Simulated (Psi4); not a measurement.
# HSE06/def2-SVP (core potential) run of SnN2H4 (Sn(NH2)2)

What is the vertical ionisation energy of SnN2H4 (Sn(NH2)2) at HSE06/def2-SVP (core potential)? The job is set up through a Python script.

Program for the calculation: Psi4 1.11.

## Step 1: The system as given

SnN2H4 has 7 atoms, charge 0, and is taken as a singlet. SMILES: `[NH2][Sn][NH2]`. The shape comes from GFN2-xTB, which is rough for such elements, and wasn't checked as a minimum. This is one conformer, not always the lowest.

Bond lengths: Sn1–N2 2.042 Å, Sn1–N5 2.042 Å, N2–H3 1.009 Å, N2–H4 1.009 Å, N5–H6 1.009 Å, N5–H7 1.009 Å. Angles: N2–Sn1–N5 94.4°, Sn1–N2–H3 126.1°, Sn1–N2–H4 126.2°, Sn1–N5–H6 126.1°, Sn1–N5–H7 126.3°, H3–N2–H4 107.7°, H6–N5–H7 107.6°.

## Step 2: The energy at HSE06/def2-SVP (core potential)

File h4n2sn.xyz:

```xyz
7
H4N2Sn
Sn     0.006530     0.647270    -1.264570
N      1.498510    -0.012540    -0.035880
H      2.488560     0.042320    -0.220400
H      1.377620    -0.461000     0.860060
N     -1.497420     0.042250    -0.022460
H     -2.486630     0.156170    -0.187430
H     -1.387170    -0.414470     0.870670
```

File job.py:

```python
import psi4

psi4.set_memory(1600000000)
psi4.set_num_threads(1)
psi4.core.set_output_file('run.log', False)

with open('h4n2sn.xyz') as f:
    atoms = ''.join(f.readlines()[2:])
molecule = psi4.geometry('0 1\n' + atoms + 'symmetry c1')

options = {'basis': 'def2-SVP', 'reference': 'rks', 'puream': True, 'e_convergence': 1e-09, 'd_convergence': 1e-08, 'scf_type': 'pk', 'dft_radial_points': 99, 'dft_spherical_points': 590}
psi4.set_options(options)

e_tot, wfn = psi4.energy("HSE06", return_wfn=True)
psi4.oeprop(wfn, "DIPOLE", "WIBERG_LOWDIN_INDICES", "QUADRUPOLE", title="HSE06")
print('E =', round(e_tot, 9))
for k, v in sorted(psi4.core.scalar_variables().items()):
    print(f'{k:45s} {v:18.10f}')
```

Command:

```
python job.py
```

run.log, cut to the lines that bear on the results:

```text
[...]
    !!!  WARNING: ECP capability is in beta. Please check occupations closely.  !!!
[...]
  Running in c1 symmetry.
[...]
  Nuclear repulsion =  125.505342284395141
[...]
  Multiplicity = 1
[...]
  Nalpha       = 20
  Nbeta        = 20
[...]
    Number of basis functions: 74
[...]
   @RKS iter   1:  -325.47059834385811   -1.12142e+00   1.48455e-02 ADIIS/DIIS
[...]
   @RKS iter  12:  -326.02593413314651   -1.19371e-12   2.18685e-09 DIIS
[...]
    Orbital Energies [Eh]
    ---------------------
    Doubly Occupied:
       1A    -14.338437     2A    -14.338362     3A     -5.100100
       4A     -3.436463     5A     -3.431939     6A     -3.427994
       7A     -1.002227     8A     -1.000767     9A     -0.997943
      10A     -0.994295    11A     -0.990796    12A     -0.806545
      13A     -0.788935    14A     -0.472382    15A     -0.455158
      16A     -0.442672    17A     -0.348641    18A     -0.251212
      19A     -0.235040    20A     -0.216473
[...]
  @RKS Final Energy:  -326.02593413314651
   => Energetics <=
    Nuclear Repulsion Energy =            125.5053422843951410
    One-Electron Energy =                -778.4080249643334355
    Two-Electron Energy =                 352.8432086896860369
    DFT Exchange-Correlation Energy =     -25.9664601428942632
    Empirical Dispersion Energy =           0.0000000000000000
    VV10 Nonlocal Energy =                  0.0000000000000000
    Total Energy =                       -326.0259341331465066
[...]
 Multipole Moments:
 ------------------------------------------------------------------------------------
     Multipole            Electronic (a.u.)      Nuclear  (a.u.)        Total (a.u.)
 ------------------------------------------------------------------------------------
 L = 1.  Multiply by 2.5417464519 to convert [e a0] to [Debye]
 Dipole X            :          0.1197079           -0.1217944           -0.0020865
 Dipole Y            :         12.2893704          -12.4543089           -0.1649385
 Dipole Z            :        -24.0055720           24.3305017            0.3249297
 Magnitude           :                                                    0.3644014
 L = 2.  Multiply by 1.3450342976 to convert [e a0^2] to [Debye ang]
 Quadrupole XX       :       -193.9496406          170.0307351          -23.9189055
 Quadrupole XY       :          2.9421686           -3.0833309           -0.1411623
[...]
```

On the terminal:

```text
E = -326.025934133
CURRENT ENERGY                                   -326.0259341331
CURRENT REFERENCE ENERGY                         -326.0259341331
DD SOLVATION ENERGY                                 0.0000000000
DFT FUNCTIONAL TOTAL ENERGY                      -326.0259341331
DFT TOTAL ENERGY                                 -326.0259341331
DFT VV10 ENERGY                                     0.0000000000
DFT XC ENERGY                                     -25.9664601429
GRID ELECTRONS ALPHA                               20.0000005118
GRID ELECTRONS BETA                                20.0000005118
GRID ELECTRONS TOTAL                               40.0000010235
NUCLEAR REPULSION ENERGY                          125.5053422844
ONE-ELECTRON ENERGY                              -778.4080249643
PCM POLARIZATION ENERGY                             0.0000000000
PE ENERGY                                           0.0000000000
SCF ITERATION ENERGY                             -326.0259341331
SCF ITERATIONS                                     12.0000000000
SCF TOTAL ENERGY                                 -326.0259341331
TWO-ELECTRON ENERGY                               352.8432086897
XC GRID RADIAL POINTS                              99.0000000000
XC GRID SPHERICAL POINTS                          590.0000000000
XC GRID TOTAL POINTS                           388589.0000000000
```

Wall time 32 s (1 thread of Intel Xeon at 2.60GHz (Ice Lake), shared host); peak memory 1 GiB.

## Step 3: The doublet cation: energy and forces at UHSE06/def2-SVP (core potential)

File job.py:

```python
import psi4

psi4.set_memory(1600000000)
psi4.set_num_threads(1)
psi4.set_output_file('output.dat', False)

geom = psi4.geometry("""
1 2
Sn     0.01233991     1.22316303    -2.38969097
N      2.83177350    -0.02369717    -0.06780337
H      4.70269684     0.07997321    -0.41649564
H      2.60332450    -0.87116374     1.62527785
N     -2.82971369     0.07984093    -0.04244325
H     -4.69904967     0.29511853    -0.35419137
H     -2.62137139    -0.78323479     1.64532784
units au
symmetry c1
no_reorient
no_com
""")

psi4.set_options({
    'basis': 'def2-SVP',
    'reference': 'uks',
    'puream': True,
    'e_convergence': 1e-09,
    'd_convergence': 1e-08,
    'scf_type': 'pk',
    'dft_radial_points': 99,
    'dft_spherical_points': 590,
    'maxiter': 200,
})

result, w = psi4.gradient('hse06', return_wfn=True)
psi4.oeprop(w, 'MULLIKEN_CHARGES', 'LOWDIN_CHARGES', 'DIPOLE', title='HSE06')
print('gradient / Eh bohr^-1')
print(result.np.round(6))
print(f'energy = {w.energy():.10f} Eh')
```

Command:

```
python job.py
```

output.dat, cut to the lines that bear on the results:

```text
[...]
    !!!  WARNING: ECP capability is in beta. Please check occupations closely.  !!!
[...]
  Running in c1 symmetry.
[...]
  Nuclear repulsion =  125.505342271753136
[...]
  Multiplicity = 2
[...]
  Nalpha       = 20
  Nbeta        = 19
[...]
    Number of basis functions: 74
[...]
   @UKS iter   1:  -325.17357938490795   -8.95061e-01   1.41071e-02 DIIS/ADIIS
[...]
   @UKS iter  19:  -325.72081963014085   -4.77485e-12   7.09945e-09 DIIS
[...]
   @S^2 Observed:                8.035629423E-01
[...]
  @UKS Final Energy:  -325.72081963014085
   => Energetics <=
    Nuclear Repulsion Energy =            125.5053422717531362
    One-Electron Energy =                -768.6760052877792759
    Two-Electron Energy =                 343.1764808409607781
    DFT Exchange-Correlation Energy =     -25.7266374550755366
    Empirical Dispersion Energy =           0.0000000000000000
    VV10 Nonlocal Energy =                  0.0000000000000000
    Total Energy =                       -325.7208196301408520
[...]
  -Total Gradient:
     Atom            X                  Y                   Z
    ------   -----------------  -----------------  -----------------
       1       -0.000262472430    -0.024673382196     0.048422095092
       2       -0.000459605649     0.009007253716    -0.017071258496
       3       -0.013843373455    -0.003066307005     0.006508054854
       4        0.001457554012     0.006784205299    -0.013500745966
       5        0.001416484700     0.008329602245    -0.017322788997
       6        0.013120526707    -0.003365885422     0.006436737988
       7       -0.001429267733     0.006970847275    -0.013445765507
[...]
 Multipole Moments:
 ------------------------------------------------------------------------------------
     Multipole            Electronic (a.u.)      Nuclear  (a.u.)        Total (a.u.)
 ------------------------------------------------------------------------------------
 L = 1.  Multiply by 2.5417464519 to convert [e a0] to [Debye]
 Dipole X            :         -0.2699222            0.2714970            0.0015748
 Dipole Y            :        -25.8176704           26.0232862            0.2056158
 Dipole Z            :         50.4455160          -50.8450090           -0.3994930
 Magnitude           :                                                    0.4493050
[...]
```

The script printed:

```text
gradient / Eh bohr^-1
[[-0.000262 -0.024673  0.048422]
 [-0.00046   0.009007 -0.017071]
 [-0.013843 -0.003066  0.006508]
 [ 0.001458  0.006784 -0.013501]
 [ 0.001416  0.00833  -0.017323]
 [ 0.013121 -0.003366  0.006437]
 [-0.001429  0.006971 -0.013446]]
energy = -325.7208196301 Eh
```

It took 74 s on 1 thread of Intel Xeon at 2.60GHz (Ice Lake), shared host; peak memory 1 GiB.

## Step 4: What came out

At HSE06/def2-SVP (core potential):

| quantity | value |
| --- | --- |
| singlet SnN2H4: total energy | -326.02593 Eh |
| singlet SnN2H4: dipole moment | 0.93 D |
| singlet SnN2H4: HOMO energy | -5.89 eV |
| singlet SnN2H4: LUMO energy | -1.33 eV |
| singlet SnN2H4: HOMO–LUMO gap | 4.56 eV |
| doublet cation: total energy | -325.72082 Eh |
| doublet cation: HOMO energy (highest over α and β) | -12.27 eV |
| doublet cation: LUMO energy (lowest over α and β) | -10.75 eV |
| doublet cation: ⟨S²⟩ | 0.804 |
| doublet cation: largest force on an atom | 2.795 eV/Å |
| vertical ionisation energy (to the doublet cation) | 8.303 eV |

What this shows: The vertical ionisation energy comes to 8.30 eV (801 kJ/mol). −ε(HOMO) before ionisation, 5.89 eV, is 2.41 eV below this ionisation energy. Mulliken charges (doublet cation) run from -0.28 on N5 to +0.78 on Sn1.
